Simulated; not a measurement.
# Ru3N2: a trial structure relaxed, part 3 of 4

Aim: relax Ru3N2 from this start, La2O3 type (P321, No. 150), and see where it ends.

DFT PBE, scalar-relativistic, plane waves, PAW. The steps go on from the part before.

## (4) Rough relaxation on the coarse mesh

Contents of input.yaml:

```yaml
crystal:
  lattice:
    - [4.8240219104, 0.0, 0.0]
    - [-2.4120109552, 4.1777255228, 0.0]
    - [0.0, 0.0, 2.7507873166]
  atoms:
    - { symbol: Ru, position: [0.334285276, 0.334285276, 0.5] }
    - { symbol: Ru, position: [0.665714724, 0.0, 0.5] }
    - { symbol: Ru, position: [0.0, 0.665714724, 0.5] }
    - { symbol: "N", position: [0.3333333333, 0.6666666667, 0.0] }
    - { symbol: "N", position: [0.6666666667, 0.3333333333, 0.0] }
basis:
  ecutwfc: 420
kpoints:
  mp_grid: { grid: [6, 6, 6] }
hamiltonian:
  xc: pbe
scf:
  occupations: { method: gaussian, width: 0.1 }
  lower_state_search: "off"
output:
  forces: true
  stress: true
  eigenvalues: true
relax:
  adjacent_minimum: "off"
  f_tol: 0.04
  max_steps: 70
  cell: { stress_tol: 0.4 }
```

Run with:

```sh
dft run input.yaml --threads 1 --pin off --max-ram 2560MiB --backend cpu --events-out ev --progress --plain --runs-dir out
```

What it wrote:

```text
Warning: RAYON_NUM_THREADS=1 ignored (pool sized by the plan → 1); use --threads N
Engine: dft, x86_64-unknown-linux-gnu
Pseudopotentials: kind: paw
Pseudopotential: Ru, paw, valence charge 16, recommended cutoff 420 eV (normal), Ru.paw
Pseudopotential: N, paw, valence charge 5, recommended cutoff 420 eV (normal), N.paw
Functional definition: PBE
  parameter kappa = 0.804
  parameter beta = 0.06672455060314922
  exchange = pbe_x(kappa = kappa, mu = beta*pi^2/3)
  correlation = pbe_c(beta = beta)
Crystal: 5 atoms, lattice volume = 55.438 Å³
Basis set: ecut = 420 eV, 1065 PW (Γ), exchange–correlation on 72×72×40 points (8 copies of the dense FFT grid, shifted against one another)
Bands: 35, of which v1, the nominal top of the filled ones, is band 29 counted from 1 (28 counted from 0)
Symmetry: 12 space group operations
Space group: P-62m (ITA 189), of the structure as read, at distance tolerance 3.8e-5 Å
k-points: 28 of 216 (time reversal used)
Non-local potential: Ru, projectors of the file, l = 0: 3, l = 1: 2, l = 2: 2, l = 3: 1
Non-local potential: N, projectors of the file, l = 0: 2, l = 1: 2, l = 2: 1
PAW form: soft (Blöchl's): semilocal exchange-correlation on the pseudo side does not see the compensation charge
PAW one-centre angular grid: Ru, 590 points (default); XC on 64 Gauss nodes
PAW one-centre angular grid: N, 110 points (default); XC on 64 Gauss nodes
Initial density: superposition of atomic densities (neutral atoms: chi_scale 0, normalization atom), corrected by the library's trained network
Initial wavefunctions: pseudopotential atomic-orbital guess
Functional: x = pbe(κ = 0.804, μ = 0.2195149727645171), c = pbe(β = 0.06672455060314922)
SCF iter   1: F=—  HF=-18401.152538 eV  |F-HF|=—  |Δ(HF+E_count)|=         —  Δρ=1.66e-2  dr2=8.69e-2  ethr=1.77e-3  ⟨swp⟩=5.6  Hψ=3723  notcnv=0
preconditioner: auto → Kerker (q_TF=auto, 2.749 Å⁻¹)  [metal: Δε(μ)=0.003 eV  Ē_g=7.065 eV  σ=0.100 eV  W_gap=0.02  n_scr=26 (ndim 8)  ℏωp=29.1 eV  f_vac=0.000  D(μ)=3.65/eV (n_scr^D=32)]
SCF iter   2: F=—  HF=-18401.144082 eV  |F-HF|=—  |Δ(HF+E_count)|=   8.46e-3  Δρ=8.41e-3  dr2=2.71e-2  ethr=1.50e-4  ⟨swp⟩=1.0  Hψ=1205  notcnv=0
SCF iter   3: F=—  HF=-18401.139826 eV  |F-HF|=—  |Δ(HF+E_count)|=   4.26e-3  Δρ=1.10e-3  dr2=1.44e-3  ethr=4.68e-5  ⟨swp⟩=2.1  Hψ=1323  notcnv=0
SCF iter   4: F=—  HF=-18401.139437 eV  |F-HF|=—  |Δ(HF+E_count)|=   3.89e-4  Δρ=3.80e-4  dr2=4.14e-5  ethr=2.49e-6  ⟨swp⟩=2.0  Hψ=1523  notcnv=0
SCF iter   5: F=—  HF=-18401.139476 eV  |F-HF|=—  |Δ(HF+E_count)|=   3.88e-5  Δρ=1.03e-4  dr2=8.02e-6  ethr=7.15e-8  ⟨swp⟩=2.1  Hψ=1695  notcnv=0
SCF iter   6: F=—  HF=-18401.139475 eV  |F-HF|=—  |Δ(HF+E_count)|=   1.02e-6  Δρ=3.17e-5  dr2=6.09e-7  ethr=1.38e-8  ⟨swp⟩=2.0  Hψ=1223  notcnv=0
SCF iter   7: F=-18401.139475 eV  HF=-18401.139475 eV  |F-HF|=1.35e-9  |Δ(HF+E_count)|=   3.57e-8  Δρ=7.67e-6  dr2=2.67e-8  ethr=1.72e-10  ⟨swp⟩=7.9  Hψ=4062  notcnv=0
SCF 1 converged in 7 iterations: F = -18401.139475 eV  dr2 = 2.67e-8
relax step   1: F+E_penalty+E_count = -18401.13947507 eV  Δ(F+E_penalty+E_count) = +0.000e0 eV  max|allowed force component| = 6.829e-2 eV/Å  Δτ_max = 0.0000 Å  P = +0.558 GPa  Ω = 55.438 Å³  (7 SCF iters, dr2 threshold 1.00e-7 eV, accepted)
Crystal: 5 atoms, lattice volume = 55.498 Å³
Initial density: handed on by an earlier stage of this run
Initial wavefunctions: those handed on with the density
iter 1 solved again at ethr=5.26e-7 eV; its pass at ethr=3.10e-3 eV (dr2=3.05e-4 eV) is discarded
SCF iter   1: F=—  HF=-18401.139946 eV  |F-HF|=—  |Δ(HF+E_count)|=         —  Δρ=1.14e-3  dr2=3.42e-4  ethr=5.26e-7  ⟨swp⟩=2.5  Hψ=4183  notcnv=0
preconditioner: auto → Resta (q_TF=auto, 2.748 Å⁻¹)  ε∞=18.0  [insulator: Δε(μ)=0.161 eV  Ē_g=7.047 eV  σ=0.100 eV  W_gap=0.51  n_scr=26 (ndim 8)  ℏωp=29.1 eV  f_vac=0.000  D(μ)=3.77/eV (n_scr^D=44)  ε∞_Penn≈18.0]
SCF iter   2: F=—  HF=-18401.139922 eV  |F-HF|=—  |Δ(HF+E_count)|=   2.46e-5  Δρ=5.34e-4  dr2=8.25e-5  ethr=5.26e-7  ⟨swp⟩=1.4  Hψ=991  notcnv=0
SCF iter   3: F=—  HF=-18401.139903 eV  |F-HF|=—  |Δ(HF+E_count)|=   1.87e-5  Δρ=8.31e-5  dr2=5.25e-6  ethr=1.42e-7  ⟨swp⟩=2.6  Hψ=1627  notcnv=0
iter 4 did not close the SCF: its close was put off for the readings that it lacked (scf_convergence_deferred on its scf_iter line)
SCF iter   4: F=-18401.139902 eV  HF=-18401.139902 eV  |F-HF|=1.10e-7  |Δ(HF+E_count)|=   1.11e-6  Δρ=2.40e-5  dr2=2.24e-7  ethr=9.04e-9  ⟨swp⟩=2.0  Hψ=1322  notcnv=0
iter 5 did not close the SCF: its close was put off for the readings that it lacked (scf_convergence_deferred on its scf_iter line)
SCF iter   5: F=-18401.139902 eV  HF=-18401.139902 eV  |F-HF|=3.90e-9  |Δ(HF+E_count)|=   2.37e-8  Δρ=4.88e-6  dr2=1.53e-8  ethr=3.86e-10  ⟨swp⟩=2.0  Hψ=1436  notcnv=0
SCF iter   6: F=-18401.139902 eV  HF=-18401.139902 eV  |F-HF|=1.42e-10  |Δ(HF+E_count)|=  6.88e-10  Δρ=1.38e-6  dr2=9.53e-10  ethr=2.64e-11  ⟨swp⟩=2.0  Hψ=2820  notcnv=0
SCF 2 converged in 6 iterations: F = -18401.139902 eV  dr2 = 9.53e-10
relax step   2: F+E_penalty+E_count = -18401.13990199 eV  Δ(F+E_penalty+E_count) = -4.269e-4 eV  max|allowed force component| = 1.979e-2 eV/Å  Δτ_max = 0.0031 Å  P = +0.048 GPa  Ω = 55.498 Å³  energy of the carried Pulay correction = -1.460e-4 eV  (6 SCF iters, dr2 threshold 5.00e-7 eV, accepted)
Initial wavefunctions: pseudopotential atomic-orbital guess (no wavefunctions were taken with the density)
iter 1 solved again at ethr=1.39e-7 eV; its pass at ethr=3.10e-3 eV (dr2=8.05e-5 eV) is discarded
SCF iter   1: F=—  HF=-18401.140022 eV  |F-HF|=—  |Δ(HF+E_count)|=         —  Δρ=1.25e-5  dr2=7.36e-9  ethr=1.39e-7  ⟨swp⟩=3.8  Hψ=6385  notcnv=0
eigensolver tolerance schedule: the retry pair's looser diagonalisation over-reported the residual by 10930.34 of it (diagonalisation noise at 0.96 of the residual, at the tolerance the schedule requests for it); recorded, not acted on — ethr = c·dr2/N_el stays at c = 1.0e-1
preconditioner: auto → Resta (q_TF=auto, 2.748 Å⁻¹)  ε∞=18.0  [insulator: Δε(μ)=0.162 eV  Ē_g=7.048 eV  σ=0.100 eV  W_gap=0.51  n_scr=26 (ndim 8)  ℏωp=29.1 eV  f_vac=0.000  D(μ)=3.77/eV (n_scr^D=44)  ε∞_Penn≈18.0]
SCF iter   2: F=—  HF=-18401.140063 eV  |F-HF|=—  |Δ(HF+E_count)|=   4.04e-5  Δρ=6.58e-6  dr2=2.12e-9  ethr=1.27e-11  ⟨swp⟩=3.1  Hψ=2263  notcnv=0
iter 3 did not close the SCF: its close was put off for the readings that it lacked (scf_convergence_deferred on its scf_iter line)
SCF iter   3: F=-18401.140063 eV  HF=-18401.140063 eV  |F-HF|=6.18e-11  |Δ(HF+E_count)|=   3.73e-8  Δρ=6.39e-7  dr2=1.68e-10  ethr=3.66e-12  ⟨swp⟩=2.0  Hψ=1430  notcnv=0
iter 4 did not close the SCF: its close was put off for the readings that it lacked (scf_convergence_deferred on its scf_iter line)
SCF iter   4: F=-18401.140063 eV  HF=-18401.140063 eV  |F-HF|=7.28e-12  |Δ(HF+E_count)|=  1.09e-11  Δρ=2.81e-7  dr2=3.88e-11  ethr=1.00e-12  ⟨swp⟩=1.0  Hψ=980  notcnv=0
iter 5 did not close the SCF: its close was put off for the readings that it lacked (scf_convergence_deferred on its scf_iter line)
SCF iter   5: F=-18401.140063 eV  HF=-18401.140063 eV  |F-HF|=1.09e-11  |Δ(HF+E_count)|=  1.46e-11  Δρ=6.82e-8  dr2=1.95e-12  ethr=1.00e-12  ⟨swp⟩=1.0  Hψ=980  notcnv=0
iter 6 did not close the SCF: its close was put off for the readings that it lacked (scf_convergence_deferred on its scf_iter line)
SCF iter   6: F=-18401.140063 eV  HF=-18401.140063 eV  |F-HF|=0.00e0  |Δ(HF+E_count)|=  7.28e-12  Δρ=1.43e-8  dr2=9.46e-14  ethr=1.00e-12  ⟨swp⟩=1.0  Hψ=980  notcnv=0
SCF iter   7: F=-18401.140063 eV  HF=-18401.140063 eV  |F-HF|=0.00e0  |Δ(HF+E_count)|=    0.00e0  Δρ=6.35e-9  dr2=1.08e-14  ethr=1.00e-12  ⟨swp⟩=1.0  Hψ=2073  notcnv=0
SCF 3 converged in 7 iterations: F = -18401.140063 eV  dr2 = 1.08e-14
relax step   3: F+E_penalty+E_count = -18401.14006267 eV  Δ(F+E_penalty+E_count) = -1.607e-4 eV  max|allowed force component| = 1.977e-2 eV/Å  Δτ_max = 0.0000 Å  P = +0.050 GPa  Ω = 55.498 Å³  stress off target by 2.53e-1 GPa  SCF on the basis re-selected at this cell (its energy is not comparable with the rows above)  (7 SCF iters)
basis re-selected at this cell: Δ(F+E_penalty+E_count) = -1.607e-4 eV, ΔP = +0.003 GPa vs the last step (what re-selecting the basis moved, of the pressure what is left beyond the Pulay correction that the steps carried, after the strain that the cell walked since its last selection, with what the two solves' SCF thresholds leave and, on support functions, any second-order correction that the steps lacked; it is no measure of the basis error at this ecutwfc). This SCF's stress stands 2.53e-1 GPa from its target on what of the cell is left free (relax.cell.stress_tol is 4.00e-1 GPa) and its largest allowed force component is 1.98e-2 eV/Å (relax.f_tol is 4.00e-2 eV/Å): within both
SCF converged after 7 iterations
Free energy (F): -18401.140063 eV
Harris-Foulkes:  -18401.140063 eV  (|F-HF|=0.00e0)
Internal energy: -18401.121213 eV  (E = F + TS)
E sigma→0 (E₀):  -18401.130638 eV
Entropy (-TS):   -0.018850 eV (-3.770 meV/atom)
Fermi energy:    20.293539 eV
--- Per-component energies (eV) ---
  E_band       = -238.848306
  E_kinetic    = 1800.104923
  E_local      = -4582.070613  (includes V_loc(G=0)·N_el)
  E_nonlocal   = 1126.249986
  E_hartree    = 1493.587778
  E_xc         = -688.771092
  E_vxc        = -866.622264  (∫ρ·V_xc dr)
  E_paw        = -10637.306618  (= ΣΔE_a)
  E_vpaw       = -703.685611  (= ΣTr[D̂ρ^β])
  E_aug_tail   = -0.000279  (compensation charges beyond the density's cutoff)
  E_ewald      = -6912.915297
  E_smearing   = -0.018850  (= −TS)
  E_closure    = -0.000000  (closes the sum)
  Σ components = -18401.140063   (vs F -18401.140063, Δ=0.00e0)
--- Forces (eV/Å), atoms counted from 1 ---
  atom   1  Ru    -0.00988359    -0.01711887    -0.00000000
  atom   2  Ru     0.01976717    -0.00000000     0.00000000
  atom   3  Ru    -0.00988359     0.01711887     0.00000000
  atom   4  N     -0.00000000     0.00000000     0.00000000
  atom   5  N      0.00000000     0.00000000     0.00000000
  max |Σ_I F_I| component: 8.90e-17 eV/Å
--- Stress (GPa, compression-positive) ---
       -0.051044       0.000000      -0.000000
        0.000000      -0.051044       0.000000
       -0.000000       0.000000       0.252922
  P = ⅓ Tr σ = 0.0503 GPa (0.503 kbar)
--- Band table (eV; the first three rows and the last of 28) ---
  k-point 0: bands = ["-53.2445", "-53.1583", "-53.1583", "-23.5337", "-23.3666", "-23.3666", "-23.1469", "-23.1332", "-23.0459", "-23.0459", "-22.8463", "-22.8463", "2.5531", "4.3296", "12.7152", "12.7152", "13.8923", "14.1537", "14.1537", "14.6614", "15.4031", "16.1341", "16.7874", "16.7874", "18.4190", "18.4190", "18.8655", "18.8655", "19.8892", "20.1373", "20.1373", "20.7621", "20.7621", "21.2269", "21.6143"]
  k-point 1: bands = ["-53.2325", "-53.1470", "-53.1470", "-23.5141", "-23.3511", "-23.3511", "-23.2638", "-23.1624", "-23.1624", "-23.1309", "-22.8355", "-22.8355", "2.8963", "4.2619", "12.9275", "12.9275", "13.3826", "13.4743", "14.0430", "14.0430", "16.0722", "16.4556", "17.0607", "17.0607", "17.7120", "17.7120", "19.3336", "19.3336", "20.2754", "20.2754", "20.5156", "20.6812", "21.4420", "21.4420", "22.5124"]
  k-point 2: bands = ["-53.2086", "-53.1243", "-53.1243", "-23.5158", "-23.4748", "-23.3909", "-23.3909", "-23.3196", "-23.3196", "-23.1020", "-22.8140", "-22.8140", "3.6558", "4.1111", "11.7821", "12.2660", "12.2660", "12.6610", "14.9814", "14.9814", "16.7315", "17.0688", "17.6060", "17.6060", "17.7071", "17.7071", "18.9464", "18.9464", "20.4513", "20.8615", "20.8615", "21.2520", "22.7637", "22.7637", "23.3120"]
  k-point 27: bands = ["-53.1420", "-53.1420", "-53.1388", "-23.5555", "-23.5555", "-23.5341", "-23.4203", "-23.4203", "-23.1264", "-23.1005", "-22.8448", "-22.8448", "3.9730", "3.9730", "11.8092", "11.8092", "12.9665", "13.8315", "13.8346", "13.8346", "15.8024", "17.5497", "17.5497", "17.6099", "18.6256", "18.6256", "19.4409", "19.8240", "20.0078", "20.0078", "21.2975", "21.2975", "22.4150", "22.4150", "23.7009"]
--- Relaxed structure (2 steps of the walk, 2 accepted, 1 SCFs on fresh bases) ---
  F+E_penalty+E_count = -18401.14006267 eV   max|allowed force component| = 1.977e-2 eV/Å   (the final SCF, on the basis selected at the relaxed cell)
  cell:  # Å, volume = 55.4981 Å³
    - [4.8293831821662065, 0.0, 0.0]
    - [-2.4146915910831033, 4.182368520365266, 0.0]
    - [0.0, 0.0, 2.747668612758446]
  atoms:
    - { symbol: Ru, position: [0.33363338490224054, 0.33363338490224054, 0.5000000000000001] }
    - { symbol: Ru, position: [0.6663666150977595, -2.4586647241385713e-35, 0.5000000000000001] }
    - { symbol: Ru, position: [-5.551115123125783e-17, 0.6663666150977594, 0.5000000000000001] }
    - { symbol: N, position: [0.33333333333333337, 0.6666666666666667, 0.0] }
    - { symbol: N, position: [0.6666666666666667, 0.33333333333333337, 0.0] }
```

It took 36 s on 1 thread of Intel Xeon at 2.50GHz (Skylake/Cascade Lake), shared host; peak memory 0.4 GiB.

Relaxation path:

```
step  E - E(step 1) (eV/cell)  largest force component (eV/Å)  pressure (GPa)  volume (Å³)
   1                   0.0000                          0.0683            0.56        55.44
   2                  -0.0004                          0.0198            0.05        55.50
   3                  -0.0006                          0.0198            0.05        55.50
```

Step 1 is the start. Step 3 repeats the geometry before it on a plane-wave basis chosen anew for that cell, so its energy need not be comparable with the rows above.

|  | before | after | change |
| --- | --- | --- | --- |
| a (Å) | 4.824 | 4.829 | +0.1 % |
| b (Å) | 4.824 | 4.829 | +0.1 % |
| c (Å) | 2.751 | 2.748 | -0.1 % |
| volume (Å³/atom) | 11.09 | 11.10 | +0.1 % |
| shortest distance (Å) | 2.114 | 2.116 | +0.1 % |
| space group (0.01 Å) | P-62m | P-62m | same |

The run keeps the 12 symmetry operations of the start, so it could not have lowered the symmetry.

(Continued in part 4 of 4.)
